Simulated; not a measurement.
# A Se vacancy in zincblende BeSe, 63 atoms, charge 0

How high is the barrier for this jump? The start is relaxed, a band joins it to the far end, and PBEsol and HSE06 are the levels used.

All numbers are computed with an electronic-structure code (PAW, plane waves).

### 1 Starting point

63 atoms (32 Be, 31 Se); a = 10.258 Å, b = 10.258 Å, c = 10.258 Å, α = 90.00°, β = 90.00°, γ = 90.00°. All atoms were shaken off their sites by about 0.02 Å along each axis. Defect site 1: (0.625, 0.625, 0.625).

Plan of the steps: (2) PBEsol relaxation at the single k point (¼, ¼, ¼), on 1 × NVIDIA GB200 with 8 threads of Arm Neoverse-V2; (3) HSE06 single point at the single k point (¼, ¼, ¼), on 1 × NVIDIA GB200 with 8 threads of Arm Neoverse-V2; (4) PBEsol band at the single k point (¼, ¼, ¼), on 1 × NVIDIA GB200 with 8 threads of Arm Neoverse-V2; (5) HSE06 single point at the single k point (¼, ¼, ¼), on 1 × NVIDIA GB200 with 8 threads of Arm Neoverse-V2.

### 2 Relaxing the atoms with PBEsol

File in.yaml:

```yaml
crystal:
  lattice:
    - [10.257643, 0.000000, 0.000000]
    - [0.000000, 10.257643, 0.000000]
    - [0.000000, 0.000000, 10.257643]
  atoms:
    - { symbol: Be, position: [0.995115, 0.000792, 0.999519] }
    - { symbol: Be, position: [0.997511, 0.002021, 0.502256] }
    - { symbol: Be, position: [0.000605, 0.500213, 0.999413] }
    - { symbol: Be, position: [0.002145, 0.502595, 0.500307] }
    - { symbol: Be, position: [0.501694, 0.999546, 0.999279] }
    - { symbol: Be, position: [0.500595, 0.998244, 0.502909] }
    - { symbol: Be, position: [0.501906, 0.496085, 0.000027] }
    - { symbol: Be, position: [0.499756, 0.501356, 0.502142] }
    - { symbol: Be, position: [0.251463, 0.250787, 0.999526] }
    - { symbol: Be, position: [0.247933, 0.249040, 0.498773] }
    - { symbol: Be, position: [0.250123, 0.748170, 0.000861] }
    - { symbol: Be, position: [0.250681, 0.749994, 0.499726] }
    - { symbol: Be, position: [0.749503, 0.247037, 0.999480] }
    - { symbol: Be, position: [0.750463, 0.249329, 0.501224] }
    - { symbol: Be, position: [0.753011, 0.751331, 0.999933] }
    - { symbol: Be, position: [0.749132, 0.748953, 0.503011] }
    - { symbol: Be, position: [0.245756, 0.999707, 0.249836] }
    - { symbol: Be, position: [0.253767, 0.999898, 0.752401] }
    - { symbol: Be, position: [0.248873, 0.498419, 0.248657] }
    - { symbol: Be, position: [0.249383, 0.497667, 0.749730] }
    - { symbol: Be, position: [0.749410, 0.998753, 0.252409] }
    - { symbol: Be, position: [0.750781, 0.999455, 0.751480] }
    - { symbol: Be, position: [0.748608, 0.499319, 0.250603] }
    - { symbol: Be, position: [0.748941, 0.501084, 0.749384] }
    - { symbol: Be, position: [0.999120, 0.250157, 0.255360] }
    - { symbol: Be, position: [0.003328, 0.254077, 0.751144] }
    - { symbol: Be, position: [0.999606, 0.747478, 0.250569] }
    - { symbol: Be, position: [0.996608, 0.749377, 0.750819] }
    - { symbol: Be, position: [0.500022, 0.249076, 0.249322] }
    - { symbol: Be, position: [0.499467, 0.251671, 0.747858] }
    - { symbol: Be, position: [0.497611, 0.748880, 0.247998] }
    - { symbol: Be, position: [0.501005, 0.750032, 0.749036] }
    - { symbol: Se, position: [0.122898, 0.125055, 0.122351] }
    - { symbol: Se, position: [0.123737, 0.122198, 0.627509] }
    - { symbol: Se, position: [0.118387, 0.623665, 0.124723] }
    - { symbol: Se, position: [0.124819, 0.628936, 0.625710] }
    - { symbol: Se, position: [0.624927, 0.123700, 0.123937] }
    - { symbol: Se, position: [0.625469, 0.124494, 0.624057] }
    - { symbol: Se, position: [0.622587, 0.628894, 0.121489] }
    - { symbol: Se, position: [0.372642, 0.377852, 0.125403] }
    - { symbol: Se, position: [0.378820, 0.377912, 0.621644] }
    - { symbol: Se, position: [0.374396, 0.872055, 0.123392] }
    - { symbol: Se, position: [0.375507, 0.874320, 0.625274] }
    - { symbol: Se, position: [0.876666, 0.374196, 0.126446] }
    - { symbol: Se, position: [0.876581, 0.376874, 0.627116] }
    - { symbol: Se, position: [0.874335, 0.879185, 0.125868] }
    - { symbol: Se, position: [0.875458, 0.876778, 0.620757] }
    - { symbol: Se, position: [0.376320, 0.123928, 0.378349] }
    - { symbol: Se, position: [0.370418, 0.125613, 0.873674] }
    - { symbol: Se, position: [0.374643, 0.622426, 0.376201] }
    - { symbol: Se, position: [0.374207, 0.621944, 0.873792] }
    - { symbol: Se, position: [0.875984, 0.127872, 0.373692] }
    - { symbol: Se, position: [0.874494, 0.121705, 0.875916] }
    - { symbol: Se, position: [0.874376, 0.623504, 0.379089] }
    - { symbol: Se, position: [0.877549, 0.621369, 0.875228] }
    - { symbol: Se, position: [0.122880, 0.375051, 0.372488] }
    - { symbol: Se, position: [0.126586, 0.377962, 0.874967] }
    - { symbol: Se, position: [0.122664, 0.875621, 0.375335] }
    - { symbol: Se, position: [0.125084, 0.874303, 0.876504] }
    - { symbol: Se, position: [0.621831, 0.374727, 0.377308] }
    - { symbol: Se, position: [0.623795, 0.373414, 0.876592] }
    - { symbol: Se, position: [0.626077, 0.874058, 0.375492] }
    - { symbol: Se, position: [0.627055, 0.874925, 0.877081] }
  symmetry: { detect: false }
kpoints:
  mp_grid: { grid: [1, 1, 1], shift: [0.25, 0.25, 0.25] }
hamiltonian:
  xc: pbesol
scf:
  occupations: { method: fermi_dirac, width: 0.01 }
relax:
  f_tol: 0.03
  max_steps: 80
  escape_saddle: false
  adjacent_minimum: "off"
output:
  forces: true
  eigenvalues: true
  populations: true
```

Run with:

```bash
$ dft run in.yaml --threads 8 --pin off --max-ram 118750MiB --runs-dir r --events-out ev --progress --plain --backend cuda --devices 0, --max-vram 170GiB
```

The log of this run was not kept. Its report gave:

```
                           item            value
                    plane waves            21079
                       k points                1
                          bands              343
                      electrons              560
SCF iterations of the last step                3
               free energy (eV)     -171088.2102
        E at zero smearing (eV)     -171088.2102
              Fermi energy (eV)            8.395
           largest force (eV/Å)  0.047 on atom 8
```

Run time: 3.4 s. Hardware: 1 × NVIDIA GB200 with 8 threads of Arm Neoverse-V2, shared host; peak host memory 1.9 GiB.

Step by step:

```
accepted step  energy change (eV)  largest force component (eV/Å)  SCF cycles
            1               0.000                           0.731           6
            2              -0.422                           0.269           5
            3              -0.502                           0.093           5
            4              -0.514                           0.030           5
            5              -0.514                           0.030           3
```

Largest shifts, less the median shift:

```
atom  shift (Å)      dx      dy      dz
Be32      0.195   0.103  -0.125  -0.108
Be24      0.179  -0.107   0.097  -0.106
Be16      0.166  -0.105  -0.102   0.079
 Be8      0.160   0.103   0.087   0.087
Se47      0.089  -0.047  -0.062   0.044
Se55      0.087  -0.070   0.030  -0.041
Se61      0.080   0.007   0.056  -0.057
Se63      0.079  -0.027  -0.044  -0.059
```

The shell about the vacant site (Å):

```
atom  before (Å)  after (Å)  own shift (Å)
Be32       2.209      2.018          0.192
Be24       2.205      2.025          0.179
Be16       2.192      2.028          0.165
 Be8       2.202      2.039          0.163
Se60       3.612      3.562          0.058
Se54       3.593      3.563          0.040
Se62       3.616      3.564          0.055
Se45       3.625      3.564          0.069
```

Spacing of the frontier levels at the single k point (¼, ¼, ¼): 2.48 eV (7.156 to 9.634 eV).

### 3 HSE06 single point

File in.yaml:

```yaml
crystal:
  lattice:
    - [10.257643, 0.000000, 0.000000]
    - [0.000000, 10.257643, 0.000000]
    - [0.000000, 0.000000, 10.257643]
  atoms:
    - { symbol: Be, position: [0.999508, 0.999856, 0.000151] }
    - { symbol: Be, position: [0.997855, 0.998096, 0.500821] }
    - { symbol: Be, position: [0.997770, 0.500315, 0.998644] }
    - { symbol: Be, position: [0.998643, 0.499946, 0.500344] }
    - { symbol: Be, position: [0.500106, 0.998070, 0.998523] }
    - { symbol: Be, position: [0.499497, 0.998903, 0.500271] }
    - { symbol: Be, position: [0.499566, 0.499868, 0.999258] }
    - { symbol: Be, position: [0.509827, 0.510171, 0.510716] }
    - { symbol: Be, position: [0.249597, 0.249598, 0.000297] }
    - { symbol: Be, position: [0.251126, 0.251295, 0.500536] }
    - { symbol: Be, position: [0.251468, 0.749765, 0.998234] }
    - { symbol: Be, position: [0.250286, 0.749345, 0.500244] }
    - { symbol: Be, position: [0.749399, 0.251524, 0.998491] }
    - { symbol: Be, position: [0.749082, 0.250363, 0.500268] }
    - { symbol: Be, position: [0.749248, 0.749465, 0.999117] }
    - { symbol: Be, position: [0.738975, 0.739291, 0.510836] }
    - { symbol: Be, position: [0.249545, 0.999736, 0.250339] }
    - { symbol: Be, position: [0.251352, 0.998023, 0.750164] }
    - { symbol: Be, position: [0.251275, 0.500027, 0.251765] }
    - { symbol: Be, position: [0.250382, 0.499780, 0.750070] }
    - { symbol: Be, position: [0.749508, 0.997797, 0.251918] }
    - { symbol: Be, position: [0.749343, 0.998820, 0.750150] }
    - { symbol: Be, position: [0.749203, 0.499784, 0.250940] }
    - { symbol: Be, position: [0.738540, 0.510796, 0.739228] }
    - { symbol: Be, position: [0.999601, 0.249939, 0.250375] }
    - { symbol: Be, position: [0.997899, 0.251757, 0.749814] }
    - { symbol: Be, position: [0.998104, 0.749544, 0.251772] }
    - { symbol: Be, position: [0.998797, 0.749438, 0.749916] }
    - { symbol: Be, position: [0.500076, 0.251468, 0.251909] }
    - { symbol: Be, position: [0.499668, 0.250636, 0.749691] }
    - { symbol: Be, position: [0.499598, 0.749178, 0.250890] }
    - { symbol: Be, position: [0.511138, 0.738164, 0.738639] }
    - { symbol: Se, position: [0.124843, 0.124988, 0.125555] }
    - { symbol: Se, position: [0.124971, 0.125101, 0.625185] }
    - { symbol: Se, position: [0.125075, 0.624660, 0.125404] }
    - { symbol: Se, position: [0.124776, 0.624946, 0.625564] }
    - { symbol: Se, position: [0.624720, 0.124994, 0.125438] }
    - { symbol: Se, position: [0.624778, 0.124891, 0.625481] }
    - { symbol: Se, position: [0.624825, 0.624971, 0.125394] }
    - { symbol: Se, position: [0.375302, 0.375395, 0.125539] }
    - { symbol: Se, position: [0.378872, 0.379035, 0.625078] }
    - { symbol: Se, position: [0.375352, 0.874684, 0.125512] }
    - { symbol: Se, position: [0.378991, 0.870594, 0.625208] }
    - { symbol: Se, position: [0.874400, 0.375535, 0.125576] }
    - { symbol: Se, position: [0.870533, 0.379180, 0.625128] }
    - { symbol: Se, position: [0.874407, 0.874496, 0.125297] }
    - { symbol: Se, position: [0.870913, 0.871057, 0.625203] }
    - { symbol: Se, position: [0.375309, 0.125285, 0.375940] }
    - { symbol: Se, position: [0.375416, 0.125064, 0.875072] }
    - { symbol: Se, position: [0.378942, 0.624611, 0.379601] }
    - { symbol: Se, position: [0.379112, 0.624823, 0.871152] }
    - { symbol: Se, position: [0.874405, 0.124999, 0.375984] }
    - { symbol: Se, position: [0.874424, 0.125166, 0.874900] }
    - { symbol: Se, position: [0.870716, 0.624830, 0.379466] }
    - { symbol: Se, position: [0.870798, 0.624615, 0.871340] }
    - { symbol: Se, position: [0.124945, 0.375646, 0.375976] }
    - { symbol: Se, position: [0.124790, 0.375440, 0.875202] }
    - { symbol: Se, position: [0.124776, 0.874649, 0.376039] }
    - { symbol: Se, position: [0.124747, 0.874594, 0.874968] }
    - { symbol: Se, position: [0.624456, 0.379157, 0.379687] }
    - { symbol: Se, position: [0.624547, 0.379159, 0.871187] }
    - { symbol: Se, position: [0.624544, 0.870857, 0.379510] }
    - { symbol: Se, position: [0.624448, 0.870899, 0.871459] }
  symmetry: { detect: false }
kpoints:
  mp_grid: { grid: [1, 1, 1], shift: [0.25, 0.25, 0.25] }
hamiltonian:
  xc: hse06
scf:
  occupations: { method: fermi_dirac, width: 0.01 }
output:
  forces: true
  eigenvalues: true
  populations: true
  eigenstates: { kpoints: [[0.25, 0.25, 0.25]], e_range: [-6.0, 6.0], localisation: true }
```

Run with:

```bash
$ dft run in.yaml --threads 8 --pin off --max-ram 118750MiB --runs-dir r --events-out ev --progress --plain --backend cuda --devices 0, --max-vram 170GiB
```

The log of this run was not kept. Its report gave:

```
                   item             value
            plane waves             21079
               k points                 1
                  bands               343
              electrons               560
         SCF iterations                18
   outer exchange loops                 2
       free energy (eV)      -172611.7679
E at zero smearing (eV)      -172611.7679
      Fermi energy (eV)             8.497
   largest force (eV/Å)  0.054 on atom 32
```

It took 17 s on 1 × NVIDIA GB200 with 8 threads of Arm Neoverse-V2, shared host; peak host memory 3.6 GiB.

Spacing of the frontier levels at the single k point (¼, ¼, ¼): 3.19 eV (6.899 to 10.094 eV).

The states next to the gap (eigenstates.tsv), from the top filled level:

```
level (eV)  spin  filling  atoms sharing it  main element  its share  largest atom
      0.00  both     2.00               8.6            Be       0.77   Be32 (0.17)
      3.19  both     0.00              13.5            Be       0.72    Be8 (0.22)
      3.37  both     0.00              47.1            Be       0.66             –
      3.37  both     0.00              47.9            Be       0.66             –
      3.62  both     0.00              54.2            Be       0.64             –
      3.74  both     0.00              13.9            Be       0.72   Be16 (0.20)
      3.74  both     0.00              13.9            Be       0.72   Be32 (0.20)
```

The largest force by HSE06 is only 0.05 eV/Å (on Be32), so the positions lie close to this level's own in this cell.

### 4 Nudged elastic band for the jump

Changes to in.yaml since step 3:

```diff
@@ -73,9 +73,73 @@
 hamiltonian:
-  xc: hse06
+  xc: pbesol
 scf:
   occupations: { method: fermi_dirac, width: 0.01 }
-output:
-  forces: true
-  eigenvalues: true
-  populations: true
-  eigenstates: { kpoints: [[0.25, 0.25, 0.25]], e_range: [-6.0, 6.0], localisation: true }
+neb:
+  images: 5
+  f_tol: 0.06
+  max_iterations: 90
+  relax_end_points: true
+  final_atoms:
+    - { symbol: Be, position: [0.999508, 0.999856, 0.000151] }
+    - { symbol: Be, position: [0.997855, 0.998096, 0.500821] }
+    - { symbol: Be, position: [0.997770, 0.500315, 0.998644] }
+    - { symbol: Be, position: [0.998643, 0.499946, 0.500344] }
+    - { symbol: Be, position: [0.500106, 0.998070, 0.998523] }
+    - { symbol: Be, position: [0.499497, 0.998903, 0.500271] }
+    - { symbol: Be, position: [0.499566, 0.499868, 0.999258] }
+    - { symbol: Be, position: [0.509827, 0.510171, 0.510716] }
+    - { symbol: Be, position: [0.249597, 0.249598, 0.000297] }
+    - { symbol: Be, position: [0.251126, 0.251295, 0.500536] }
+    - { symbol: Be, position: [0.251468, 0.749765, 0.998234] }
+    - { symbol: Be, position: [0.250286, 0.749345, 0.500244] }
+    - { symbol: Be, position: [0.749399, 0.251524, 0.998491] }
+    - { symbol: Be, position: [0.749082, 0.250363, 0.500268] }
+    - { symbol: Be, position: [0.749248, 0.749465, 0.999117] }
+    - { symbol: Be, position: [0.738975, 0.739291, 0.510836] }
+    - { symbol: Be, position: [0.249545, 0.999736, 0.250339] }
+    - { symbol: Be, position: [0.251352, 0.998023, 0.750164] }
+    - { symbol: Be, position: [0.251275, 0.500027, 0.251765] }
+    - { symbol: Be, position: [0.250382, 0.499780, 0.750070] }
+    - { symbol: Be, position: [0.749508, 0.997797, 0.251918] }
+    - { symbol: Be, position: [0.749343, 0.998820, 0.750150] }
+    - { symbol: Be, position: [0.749203, 0.499784, 0.250940] }
+    - { symbol: Be, position: [0.738540, 0.510796, 0.739228] }
+    - { symbol: Be, position: [0.999601, 0.249939, 0.250375] }
+    - { symbol: Be, position: [0.997899, 0.251757, 0.749814] }
+    - { symbol: Be, position: [0.998104, 0.749544, 0.251772] }
+    - { symbol: Be, position: [0.998797, 0.749438, 0.749916] }
+    - { symbol: Be, position: [0.500076, 0.251468, 0.251909] }
+    - { symbol: Be, position: [0.499668, 0.250636, 0.749691] }
+    - { symbol: Be, position: [0.499598, 0.749178, 0.250890] }
+    - { symbol: Be, position: [0.511138, 0.738164, 0.738639] }
+    - { symbol: Se, position: [0.124843, 0.124988, 0.125555] }
+    - { symbol: Se, position: [0.124971, 0.125101, 0.625185] }
+    - { symbol: Se, position: [0.125075, 0.624660, 0.125404] }
+    - { symbol: Se, position: [0.124776, 0.624946, 0.625564] }
+    - { symbol: Se, position: [0.624720, 0.124994, 0.125438] }
+    - { symbol: Se, position: [0.624778, 0.124891, 0.625481] }
+    - { symbol: Se, position: [0.624825, 0.624971, 0.125394] }
+    - { symbol: Se, position: [0.375302, 0.375395, 0.125539] }
+    - { symbol: Se, position: [0.378872, 0.379035, 0.625078] }
+    - { symbol: Se, position: [0.375352, 0.874684, 0.125512] }
+    - { symbol: Se, position: [0.378991, 0.870594, 0.625208] }
+    - { symbol: Se, position: [0.874400, 0.375535, 0.125576] }
+    - { symbol: Se, position: [0.870533, 0.379180, 0.625128] }
+    - { symbol: Se, position: [0.874407, 0.874496, 0.125297] }
+    - { symbol: Se, position: [0.870913, 0.871057, 0.625203] }
+    - { symbol: Se, position: [0.375309, 0.125285, 0.375940] }
+    - { symbol: Se, position: [0.375416, 0.125064, 0.875072] }
+    - { symbol: Se, position: [0.378942, 0.624611, 0.379601] }
+    - { symbol: Se, position: [0.379112, 0.624823, 0.871152] }
+    - { symbol: Se, position: [0.874405, 0.124999, 0.375984] }
+    - { symbol: Se, position: [0.874424, 0.125166, 0.874900] }
+    - { symbol: Se, position: [0.870716, 0.624830, 0.379466] }
+    - { symbol: Se, position: [0.870798, 0.624615, 0.871340] }
+    - { symbol: Se, position: [0.124945, 0.375646, 0.375976] }
+    - { symbol: Se, position: [0.124790, 0.375440, 0.875202] }
+    - { symbol: Se, position: [0.124776, 0.874649, 0.376039] }
+    - { symbol: Se, position: [0.124747, 0.874594, 0.874968] }
+    - { symbol: Se, position: [0.625000, 0.625000, 0.625000] }
+    - { symbol: Se, position: [0.624547, 0.379159, 0.871187] }
+    - { symbol: Se, position: [0.624544, 0.870857, 0.379510] }
+    - { symbol: Se, position: [0.624448, 0.870899, 0.871459] }
```

Run with:

```bash
$ dft run in.yaml --threads 8 --pin off --max-ram 118750MiB --runs-dir r --events-out ev --progress --plain --backend cuda --devices 0, --max-vram 170GiB
```

The log of this run was not kept. Its report gave:

```
                           item             value
                    plane waves             21079
                       k points                 1
                          bands               343
                      electrons               560
SCF iterations of the last step                 6
               free energy (eV)      -171085.4050
        E at zero smearing (eV)      -171085.4050
              Fermi energy (eV)             8.607
           largest force (eV/Å)  0.031 on atom 60
```

Run time: 36 s. Hardware: 1 × NVIDIA GB200 with 8 threads of Arm Neoverse-V2, shared host; peak host memory 2.5 GiB.

Images of the final band:

```
image  path (Å)  energy (eV)  Se60: x      y  z (Å)
    0      0.00        0.000    6.405  3.893  3.898
    1      0.98        0.692    6.522  4.062  4.067
    2      1.96        2.461    6.691  4.585  4.590
    3      2.93        2.807    6.816  5.139  5.146
    4      3.74        2.107    6.696  5.635  5.640
    5      4.54        0.667    6.461  6.062  6.067
    6      5.34        0.000    6.404  6.368  6.372
```

At the highest image the nearest atoms to Se60 are Be8 at 2.14 Å, Be14 at 2.44 Å, Be23 at 2.44 Å, Be24 at 2.63 Å, Be16 at 2.64 Å.

The barrier read from these images is 2.81 eV, at the single k point (¼, ¼, ¼) in a cell of 63 atoms.

[end of part 1 of 2]
